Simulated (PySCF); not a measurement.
**C₄H₃NO₂S: NMR shifts, electronic excitations and K edges in gas and solvents**

Aim: compute the NMR shifts, electronic excitations and K edges of C₄H₃NO₂S (`O=[N+]([O-])c1cccs1`), and see what a dielectric continuum does where one was used.

Programs: PySCF 2.14.0, with density-fitted response routines of our own. Each step states its level of theory. These are calculated values for one molecule, in the gas phase or a continuum, unless marked as measured. Atoms are numbered from 0 throughout.

**1. The starting structure**

11 atoms, charge 0, multiplicity 1; geometry from: GFN2-xTB. The atoms were then displaced at random by about 0.01 Å, so the start is not that level's minimum.

Bonds of the start (Å): O0–N1 1.21, N1–O2 1.21, N1–C3 1.37, C3–C4 1.40, C4–C5 1.41, C5–C6 1.36, C6–S7 1.72, S7–C3 1.74, C4–H8 1.06, C5–H9 1.08, C6–H10 1.09.

**2. Optimising the geometry at PBE0-D3(BJ)/def2-SVP**

The job: settings as JSON, then the geometry in Å.

```
{"job": {"xc": "PBE0", "basis": "def2-SVP", "d3": "d3bj", "grid": 1, "shake": 0.01, "kind": "geom"}, "charge": 0, "multiplicity": 1}
O      2.586830     1.385960    -0.048970
N      2.075540     0.295180    -0.138330
O      2.682430    -0.733300    -0.307630
C      0.714260     0.207830    -0.038020
C     -0.101860    -0.928940    -0.106410
C     -1.462210    -0.606890     0.044800
C     -1.664760     0.725980     0.212190
S     -0.221860     1.656890     0.193240
H      0.303770    -1.902290    -0.217190
H     -2.247900    -1.345670     0.039940
H     -2.626130     1.219420     0.350720
```

Launch:

```bash
OMP_NUM_THREADS=1 python probes_run.py task.json out
```

One launch serves the whole session: the jobs run in the order shown.

The log of the run:

```text
step   0  E = -756.59107779  max force = 0.070704
step   1  E = -756.59344768  max force = 0.019801
step   2  E = -756.59417388  max force = 0.010323
step   3  E = -756.59532682  max force = 0.017292
step   4  E = -756.59527124  max force = 0.012343
step   5  E = -756.59631607  max force = 0.006040
step   6  E = -756.59611156  max force = 0.008516
step   7  E = -756.59649546  max force = 0.001710
step   8  E = -756.59651292  max force = 0.001934
step   9  E = -756.59657050  max force = 0.000623
step  10  E = -756.59657230  max force = 0.001067
step  11  E = -756.59657893  max force = 0.000337
optimisation converged
```

Wall time 94 s (1 thread of Arm Neoverse V1, shared host); peak memory 0.5 GiB.

Step by step: (the energy doesn't fall at every step)

| step | energy from step 0 (eV) | largest force component (eV/Å) |
| --- | --- | --- |
| 0 | 0.0000 | 3.6357 |
| 1 | -0.0645 | 1.0182 |
| 2 | -0.0842 | 0.5308 |
| 3 | -0.1156 | 0.8892 |
| 4 | -0.1141 | 0.6347 |
| 5 | -0.1425 | 0.3106 |
| 6 | -0.1370 | 0.4379 |
| 7 | -0.1474 | 0.0879 |
| 8 | -0.1479 | 0.0995 |
| 9 | -0.1495 | 0.0320 |
| 10 | -0.1495 | 0.0549 |
| 11 | -0.1497 | 0.0173 |

Close pairs (by a distance rule), those that changed most:

| bond | before (Å) | after (Å) | change (Å) |
| --- | --- | --- | --- |
| N1–C3 | 1.368 | 1.436 | +0.068 |
| C3–C4 | 1.401 | 1.372 | -0.029 |
| C4–H8 | 1.060 | 1.089 | +0.029 |
| C3–S7 | 1.741 | 1.720 | -0.021 |
| C5–C6 | 1.359 | 1.376 | +0.017 |
| C5–H9 | 1.078 | 1.090 | +0.012 |
| C4–C5 | 1.406 | 1.416 | +0.010 |
| O0–N1 | 1.208 | 1.215 | +0.007 |

The next job starts from the end point, and lists it.

| at the end point | value |
| --- | --- |
| point group (found at 0.08 Å tolerance) | Cs |
| rotational constants (GHz, main isotopes) | 3.834, 1.528, 1.093 |
| dipole moment (D) | 4.69 |

**3. Shielding tensors: PBE0/pcSseg-1 in chloroform**

The job: settings as JSON, then the geometry in Å.

```
{"job": {"kind": "nmr", "xc": "PBE0", "basis": "pcSseg-1", "solvent": "chloroform", "pop": true}, "charge": 0, "multiplicity": 1}
O      2.430500     1.472700    -0.798050
N      2.008951     0.348766    -0.613439
O      2.636455    -0.678257    -0.746519
C      0.637608     0.233759    -0.202979
C     -0.035664    -0.927925     0.078101
C     -1.375120    -0.658876     0.449459
C     -1.662094     0.686563     0.431699
S     -0.322376     1.649391    -0.025158
H      0.435922    -1.907731     0.013260
H     -2.102885    -1.424631     0.718947
H     -2.611415     1.165703     0.670347
```

Method: GIAO PBE0/pcSseg-1 NMR shielding, non-relativistic, IEF-PCM chloroform.

The log of the run:

```text
coarse grid: 11064 points
cycle   1  E = -756.6221367710  dE =  1.967e+00  |g| = 1.145e+00  |ddm| = 3.614e+00
cycle   2  E = -756.1023443857  dE =  5.198e-01  |g| = 2.118e+00  |ddm| = 1.883e+00
cycle   3  E = -756.8544459797  dE = -7.521e-01  |g| = 1.246e-01  |ddm| = 1.285e+00
cycle   4  E = -756.8544211036  dE =  2.488e-05  |g| = 1.222e-01  |ddm| = 1.920e-01
cycle   5  E = -756.8579122877  dE = -3.491e-03  |g| = 2.798e-02  |ddm| = 1.060e-01
cycle   6  E = -756.8580384478  dE = -1.262e-04  |g| = 1.168e-02  |ddm| = 2.538e-02
cycle   7  E = -756.8580634203  dE = -2.497e-05  |g| = 2.707e-03  |ddm| = 9.182e-03
cycle   8  E = -756.8580650387  dE = -1.618e-06  |g| = 8.581e-04  |ddm| = 2.676e-03
final grid: 106104 points
cycle   9  E = -756.9277193664  dE = -3.322e-06  |g| = 1.455e-02  |ddm| = 3.231e-02
cycle  10  E = -756.9276428113  dE =  7.656e-05  |g| = 2.459e-02  |ddm| = 2.892e-02
cycle  11  E = -756.9277612349  dE = -1.184e-04  |g| = 1.133e-03  |ddm| = 1.817e-02
cycle  12  E = -756.9277614687  dE = -2.337e-07  |g| = 3.813e-04  |ddm| = 1.081e-03
cycle  13  E = -756.9277615040  dE = -3.532e-08  |g| = 1.097e-04  |ddm| = 4.095e-04
cycle  14  E = -756.9277615066  dE = -2.610e-09  |g| = 3.473e-05  |ddm| = 9.695e-05
cycle  15  E = -756.9277615069  dE = -2.851e-10  |g| = 9.073e-06  |ddm| = 3.834e-05
converged SCF energy = -756.9277615069

GIAO shielding tensors (ppm)
atom      isotropic    diamagn.    paramagn.     s11        s22        s33       span
  0 O     -265.156     397.341    -662.497   -557.303   -384.290    146.125    703.428
  1 N     -121.957     310.237    -432.194   -260.207   -161.402     55.737    315.945
  2 O     -255.844     397.552    -653.396   -565.175   -388.803    186.446    751.622
  3 C       22.729     259.466    -236.737    -24.797     30.584     62.400     87.197
  4 C       48.637     251.975    -203.339    -24.529     13.628    156.810    181.339
  5 C       51.629     252.381    -200.752    -27.506     32.963    149.431    176.936
  6 C       40.005     260.608    -220.603    -54.901     33.597    141.318    196.218
  7 S      276.719    1055.193    -778.475    137.380    261.850    430.925    293.545
  8 H       23.078      29.588      -6.510     20.308     23.383     25.543      5.235
  9 H       23.903      29.232      -5.329     20.712     24.106     26.890      6.178
 10 H       23.536      29.074      -5.538     20.625     23.860     26.122      5.497
```

It took 19 s on 1 thread of Arm Neoverse V1, shared host; peak memory 0.98 GiB.

Shifts follow as δ = σ(reference) − σ, with reference shieldings (ppm) from runs at the same level and on the same kind of geometry: ¹H TMS 31.25, ¹³C TMS 185.2, ¹⁵N NH3 267.8, ¹⁷O H2O 341.0, ³³S CS2 495. The references are single molecules in the same continuum, so shifts against H2O, NH3, PH3, H3PO4 or CFCl3 are not on the usual liquid scales and can be off by tens of ppm. Atoms listed in one row are averaged.

| atoms | environment | σ (ppm) | δ (ppm) |
| --- | --- | --- | --- |
| C3 | aromatic carbon bearing nitrogen | 22.7 | 162.4 |
| C6 | aromatic CH next to the ring sulfur | 40.0 | 145.2 |
| C4 | aromatic CH | 48.6 | 136.5 |
| C5 | aromatic CH | 51.6 | 133.5 |
| H8 | hydrogen on an aromatic CH | 23.08 | 8.17 |
| H10 | hydrogen on an aromatic CH next to the ring sulfur | 23.54 | 7.71 |
| H9 | hydrogen on an aromatic CH | 23.90 | 7.34 |
| O0, O2 | oxygen bonded to N | -260.5 | 601.5 |
| N1 | nitro nitrogen | -122.0 | 389.8 |
| S7 | aromatic ring sulfur | 277 | 219 |

The run also stored atomic charges by several schemes (e):

| atoms | Mulliken | IAO | Hirshfeld | ESP fit |
| --- | --- | --- | --- | --- |
| O0, O2 | -0.34 | -0.41 | -0.21 | -0.45 |
| N1 | 0.28 | 0.58 | 0.23 | 0.78 |
| C3 | -0.08 | -0.15 | -0.02 | -0.15 |
| C4 | -0.01 | -0.14 | -0.04 | -0.03 |
| C5 | -0.05 | -0.18 | -0.06 | -0.28 |
| C6 | -0.26 | -0.29 | -0.05 | -0.19 |
| S7 | 0.37 | 0.41 | 0.14 | 0.12 |

Mayer bond orders: O0–N1 1.55, N1–O2 1.59, N1–C3 0.81, C3–C4 1.47, C4–C5 1.29, C5–C6 1.52, C6–S7 1.19, S7–C3 1.12.

Ring of atoms C3, C4, C5, C6, S7: NICS(0) -12.1, NICS(1) -10.6, NICS(1)zz -23.6 ppm (means of both faces).

**4. Nuclear shieldings: PBE0/pcSseg-1 in cyclohexane**

Settings changed since step 3:

```diff
@@ -1,2 +1,2 @@
-{"job": {"kind": "nmr", "xc": "PBE0", "basis": "pcSseg-1", "solvent": "chloroform", "pop": true}, "charge": 0, "multiplicity": 1}
+{"job": {"kind": "nmr", "xc": "PBE0", "basis": "pcSseg-1", "solvent": "cyclohexane", "pop": false}, "charge": 0, "multiplicity": 1}
 O      2.430500     1.472700    -0.798050
```

With the program's defaults for keys left out, this is: GIAO PBE0/pcSseg-1 NMR shielding, non-relativistic, IEF-PCM cyclohexane.

The log of the run:

```text
coarse grid: 11064 points
cycle   1  E = -756.6152576407  dE =  1.974e+00  |g| = 1.152e+00  |ddm| = 3.615e+00
cycle   2  E = -756.0703493634  dE =  5.449e-01  |g| = 2.158e+00  |ddm| = 1.971e+00
cycle   3  E = -756.8503107393  dE = -7.800e-01  |g| = 1.378e-01  |ddm| = 1.361e+00
cycle   4  E = -756.8501233913  dE =  1.873e-04  |g| = 1.394e-01  |ddm| = 2.210e-01
cycle   5  E = -756.8545447106  dE = -4.421e-03  |g| = 3.597e-02  |ddm| = 1.217e-01
cycle   6  E = -756.8547646228  dE = -2.199e-04  |g| = 1.279e-02  |ddm| = 3.198e-02
cycle   7  E = -756.8547953580  dE = -3.074e-05  |g| = 3.203e-03  |ddm| = 1.067e-02
cycle   8  E = -756.8547977248  dE = -2.367e-06  |g| = 9.860e-04  |ddm| = 3.223e-03
final grid: 106104 points
cycle   9  E = -756.9244628789  dE = -2.437e-06  |g| = 1.473e-02  |ddm| = 3.223e-02
cycle  10  E = -756.9243793062  dE =  8.357e-05  |g| = 2.527e-02  |ddm| = 3.022e-02
cycle  11  E = -756.9245057710  dE = -1.265e-04  |g| = 1.123e-03  |ddm| = 1.949e-02
cycle  12  E = -756.9245059776  dE = -2.066e-07  |g| = 4.662e-04  |ddm| = 1.077e-03
cycle  13  E = -756.9245060252  dE = -4.766e-08  |g| = 1.636e-04  |ddm| = 4.705e-04
cycle  14  E = -756.9245060293  dE = -4.027e-09  |g| = 7.575e-05  |ddm| = 1.458e-04
cycle  15  E = -756.9245060304  dE = -1.128e-09  |g| = 2.487e-05  |ddm| = 7.142e-05
cycle  16  E = -756.9245060305  dE = -1.232e-10  |g| = 6.307e-06  |ddm| = 2.234e-05
converged SCF energy = -756.9245060305

GIAO shielding tensors (ppm)
atom      isotropic    diamagn.    paramagn.     s11        s22        s33       span
  0 O     -275.992     396.965    -672.957   -575.894   -395.839    143.756    719.649
  1 N     -120.943     310.224    -431.167   -263.084   -154.745     55.000    318.084
  2 O     -265.223     397.140    -662.363   -581.546   -399.311    185.189    766.735
  3 C       22.447     259.139    -236.692    -26.128     31.198     62.270     88.397
  4 C       49.711     252.060    -202.349    -23.452     15.746    156.840    180.293
  5 C       52.283     252.557    -200.274    -27.178     34.643    149.384    176.562
  6 C       41.714     260.855    -219.141    -53.375     36.892    141.627    195.002
  7 S      276.017    1055.184    -779.167    137.432    257.558    433.061    295.629
  8 H       23.171      29.669      -6.498     20.407     23.510     25.597      5.191
  9 H       24.025      29.364      -5.339     20.865     24.184     27.026      6.162
 10 H       23.726      29.288      -5.562     20.852     24.064     26.262      5.410
```

It took 17 s on 1 thread of Arm Neoverse V1, shared host; peak memory 0.95 GiB.

In short: δ C3 162.4, C6 143.1, C4 135.1, C5 132.5, H8 8.09, H10 7.53 ppm.

**5. Shielding tensors: PBE0/pcSseg-1 in water**

Settings changed since step 4:

```diff
@@ -1,2 +1,2 @@
-{"job": {"kind": "nmr", "xc": "PBE0", "basis": "pcSseg-1", "solvent": "cyclohexane", "pop": false}, "charge": 0, "multiplicity": 1}
+{"job": {"kind": "nmr", "xc": "PBE0", "basis": "pcSseg-1", "solvent": "water", "pop": false}, "charge": 0, "multiplicity": 1}
 O      2.430500     1.472700    -0.798050
```

Level: GIAO PBE0/pcSseg-1 NMR shielding, non-relativistic, IEF-PCM water.

The log of the run:

```text
coarse grid: 11064 points
cycle   1  E = -756.6280892250  dE =  1.961e+00  |g| = 1.138e+00  |ddm| = 3.613e+00
cycle   2  E = -756.1303226643  dE =  4.978e-01  |g| = 2.084e+00  |ddm| = 1.814e+00
cycle   3  E = -756.8580768790  dE = -7.278e-01  |g| = 1.137e-01  |ddm| = 1.224e+00
cycle   4  E = -756.8581248962  dE = -4.802e-05  |g| = 1.095e-01  |ddm| = 1.707e-01
cycle   5  E = -756.8609700668  dE = -2.845e-03  |g| = 2.253e-02  |ddm| = 9.380e-02
cycle   6  E = -756.8610476081  dE = -7.754e-05  |g| = 1.069e-02  |ddm| = 2.088e-02
cycle   7  E = -756.8610681052  dE = -2.050e-05  |g| = 2.383e-03  |ddm| = 8.140e-03
cycle   8  E = -756.8610693117  dE = -1.207e-06  |g| = 7.463e-04  |ddm| = 2.308e-03
final grid: 106104 points
cycle   9  E = -756.9307134652  dE = -4.107e-06  |g| = 1.439e-02  |ddm| = 3.240e-02
cycle  10  E = -756.9306426171  dE =  7.085e-05  |g| = 2.402e-02  |ddm| = 2.783e-02
cycle  11  E = -756.9307543741  dE = -1.118e-04  |g| = 1.185e-03  |ddm| = 1.712e-02
cycle  12  E = -756.9307546487  dE = -2.746e-07  |g| = 3.475e-04  |ddm| = 1.117e-03
cycle  13  E = -756.9307546759  dE = -2.713e-08  |g| = 1.297e-04  |ddm| = 3.698e-04
cycle  14  E = -756.9307546788  dE = -2.917e-09  |g| = 6.015e-05  |ddm| = 1.135e-04
cycle  15  E = -756.9307546794  dE = -6.494e-10  |g| = 1.929e-05  |ddm| = 5.072e-05
converged SCF energy = -756.9307546794

GIAO shielding tensors (ppm)
atom      isotropic    diamagn.    paramagn.     s11        s22        s33       span
  0 O     -254.936     397.691    -652.627   -539.594   -373.396    148.181    687.775
  1 N     -122.782     310.242    -433.024   -257.485   -167.233     56.372    313.857
  2 O     -247.455     397.915    -645.369   -550.542   -379.358    187.537    738.079
  3 C       22.965     259.768    -236.802    -23.661     30.056     62.501     86.161
  4 C       47.638     251.888    -204.250    -25.529     11.685    156.758    182.288
  5 C       50.989     252.206    -201.217    -27.840     31.356    149.450    177.290
  6 C       38.391     260.341    -221.950    -56.269     30.469    140.974    197.244
  7 S      277.717    1055.204    -777.487    137.777    266.350    429.024    291.247
  8 H       22.995      29.517      -6.522     20.224     23.266     25.496      5.272
  9 H       23.787      29.109      -5.321     20.571     24.031     26.760      6.189
 10 H       23.359      28.870      -5.511     20.411     23.672     25.994      5.583
```

Wall time 16 s (1 thread of Arm Neoverse V1, shared host); peak memory 0.98 GiB.

In short: δ C3 162.5, C6 147.1, C4 137.9, C5 134.5, H8 8.24, H10 7.88 ppm.

**6. Shielding tensors: WP04/pcSseg-1 in chloroform**

Settings changed since step 5:

```diff
@@ -1,2 +1,2 @@
-{"job": {"kind": "nmr", "xc": "PBE0", "basis": "pcSseg-1", "solvent": "water", "pop": false}, "charge": 0, "multiplicity": 1}
+{"job": {"kind": "nmr", "xc": "WP04", "basis": "pcSseg-1", "solvent": "chloroform", "pop": false}, "charge": 0, "multiplicity": 1}
 O      2.430500     1.472700    -0.798050
```

With the program's defaults for keys left out, this is: GIAO WP04/pcSseg-1 NMR shielding, non-relativistic, IEF-PCM chloroform.

The log of the run:

```text
coarse grid: 11064 points
cycle   1  E = -768.5006497246  dE =  1.855e+00  |g| = 1.413e+00  |ddm| = 3.636e+00
cycle   2  E = -767.5239002795  dE =  9.767e-01  |g| = 2.750e+00  |ddm| = 2.608e+00
cycle   3  E = -768.8232375014  dE = -1.299e+00  |g| = 2.731e-01  |ddm| = 1.958e+00
cycle   4  E = -768.8287775560  dE = -5.540e-03  |g| = 2.311e-01  |ddm| = 3.949e-01
cycle   5  E = -768.8397499563  dE = -1.097e-02  |g| = 9.523e-02  |ddm| = 2.106e-01
cycle   6  E = -768.8412677748  dE = -1.518e-03  |g| = 3.620e-02  |ddm| = 7.820e-02
cycle   7  E = -768.8415269576  dE = -2.592e-04  |g| = 7.317e-03  |ddm| = 2.810e-02
cycle   8  E = -768.8415385028  dE = -1.155e-05  |g| = 2.610e-03  |ddm| = 7.435e-03
cycle   9  E = -768.8415400648  dE = -1.562e-06  |g| = 5.913e-04  |ddm| = 2.449e-03
final grid: 106104 points
cycle  10  E = -768.9409600355  dE = -2.999e-05  |g| = 1.040e-02  |ddm| = 3.712e-02
cycle  11  E = -768.9408947157  dE =  6.532e-05  |g| = 2.111e-02  |ddm| = 2.096e-02
cycle  12  E = -768.9409806591  dE = -8.594e-05  |g| = 8.972e-04  |ddm| = 1.460e-02
cycle  13  E = -768.9409807511  dE = -9.201e-08  |g| = 5.711e-04  |ddm| = 1.043e-03
cycle  14  E = -768.9409808334  dE = -8.233e-08  |g| = 1.892e-04  |ddm| = 6.182e-04
cycle  15  E = -768.9409808393  dE = -5.931e-09  |g| = 9.759e-05  |ddm| = 1.786e-04
cycle  16  E = -768.9409808411  dE = -1.714e-09  |g| = 3.417e-05  |ddm| = 8.616e-05
cycle  17  E = -768.9409808413  dE = -2.360e-10  |g| = 7.293e-06  |ddm| = 2.689e-05
converged SCF energy = -768.9409808413

GIAO shielding tensors (ppm)
atom      isotropic    diamagn.    paramagn.     s11        s22        s33       span
  0 O     -282.369     399.256    -681.624   -580.700   -397.038    130.632    711.333
  1 N     -137.113     312.960    -450.073   -268.422   -178.193     35.278    303.701
  2 O     -274.719     399.590    -674.309   -589.228   -402.006    167.076    756.303
  3 C        5.319     260.848    -255.529    -40.744      5.245     51.456     92.200
  4 C       35.530     253.151    -217.621    -37.109     -1.018    144.717    181.826
  5 C       39.158     253.182    -214.024    -40.377     20.620    137.231    177.608
  6 C       23.498     260.881    -237.384    -74.096     16.518    128.071    202.167
  7 S      225.736    1059.068    -833.332     80.682    219.588    376.939    296.257
  8 H       23.612      30.471      -6.859     21.059     23.862     25.914      4.855
  9 H       24.459      29.744      -5.284     21.569     24.747     27.061      5.492
 10 H       23.949      29.303      -5.354     21.416     24.040     26.390      4.974
```

Wall time 17 s (1 thread of Arm Neoverse V1, shared host); peak memory 0.95 GiB.

In short: δ C3 167.8, C6 149.6, C4 137.6, C5 134.0, H8 7.94, H10 7.60 ppm.

**7. Shielding tensors: wB97X-D/pcSseg-1 in chloroform**

Settings changed since step 6:

```diff
@@ -1,2 +1,2 @@
-{"job": {"kind": "nmr", "xc": "WP04", "basis": "pcSseg-1", "solvent": "chloroform", "pop": false}, "charge": 0, "multiplicity": 1}
+{"job": {"kind": "nmr", "xc": "wB97X-D", "basis": "pcSseg-1", "solvent": "chloroform", "pop": false}, "charge": 0, "multiplicity": 1}
 O      2.430500     1.472700    -0.798050
```

Level: GIAO wB97X-D/pcSseg-1 NMR shielding, non-relativistic, IEF-PCM chloroform.

The log of the run:

```text
coarse grid: 11064 points
cycle   1  E = -756.9716324014  dE =  2.209e+00  |g| = 1.228e+00  |ddm| = 3.534e+00
cycle   2  E = -756.7330795754  dE =  2.386e-01  |g| = 1.801e+00  |ddm| = 1.689e+00
cycle   3  E = -757.2530666692  dE = -5.200e-01  |g| = 7.314e-02  |ddm| = 9.611e-01
cycle   4  E = -757.2539249491  dE = -8.583e-04  |g| = 4.947e-02  |ddm| = 1.109e-01
cycle   5  E = -757.2545534598  dE = -6.285e-04  |g| = 1.369e-02  |ddm| = 4.863e-02
cycle   6  E = -757.2546147252  dE = -6.127e-05  |g| = 5.818e-03  |ddm| = 1.988e-02
cycle   7  E = -757.2546240719  dE = -9.347e-06  |g| = 3.168e-03  |ddm| = 7.793e-03
cycle   8  E = -757.2546280580  dE = -3.986e-06  |g| = 9.074e-04  |ddm| = 5.125e-03
final grid: 106104 points
cycle   9  E = -757.3268336833  dE = -1.158e-04  |g| = 5.242e-03  |ddm| = 4.243e-02
cycle  10  E = -757.3268337967  dE = -1.134e-07  |g| = 5.720e-03  |ddm| = 7.965e-03
cycle  11  E = -757.3268392832  dE = -5.487e-06  |g| = 8.342e-04  |ddm| = 3.651e-03
cycle  12  E = -757.3268394020  dE = -1.189e-07  |g| = 3.980e-04  |ddm| = 1.032e-03
cycle  13  E = -757.3268394386  dE = -3.656e-08  |g| = 1.356e-04  |ddm| = 4.868e-04
cycle  14  E = -757.3268394433  dE = -4.650e-09  |g| = 5.517e-05  |ddm| = 1.629e-04
cycle  15  E = -757.3268394445  dE = -1.264e-09  |g| = 2.318e-05  |ddm| = 1.063e-04
cycle  16  E = -757.3268394449  dE = -3.370e-10  |g| = 1.051e-05  |ddm| = 4.972e-05
converged SCF energy = -757.3268394449

GIAO shielding tensors (ppm)
atom      isotropic    diamagn.    paramagn.     s11        s22        s33       span
  0 O     -271.395     397.941    -669.336   -567.030   -395.676    148.520    715.550
  1 N     -131.449     310.800    -442.249   -274.807   -175.785     56.245    331.052
  2 O     -264.213     398.141    -662.354   -578.218   -400.621    186.200    764.418
  3 C       21.914     260.287    -238.373    -29.245     32.043     62.945     92.190
  4 C       47.005     252.726    -205.721    -29.230     13.085    157.159    186.389
  5 C       51.410     253.016    -201.605    -30.482     34.401    150.313    180.795
  6 C       38.002     261.068    -223.066    -60.743     32.329    142.421    203.164
  7 S      272.475    1055.659    -783.184    129.487    268.933    419.004    289.516
  8 H       23.147      29.720      -6.573     20.357     23.394     25.691      5.334
  9 H       24.042      29.290      -5.248     20.851     24.188     27.088      6.237
 10 H       23.596      29.046      -5.450     20.764     23.920     26.105      5.341
```

Wall time 22 s (1 thread of Arm Neoverse V1, shared host); peak memory 1 GiB.

In short: δ C3 163.4, C6 147.3, C4 138.3, C5 133.9, H8 8.21, H10 7.76 ppm.

[end of part 1 of 2]
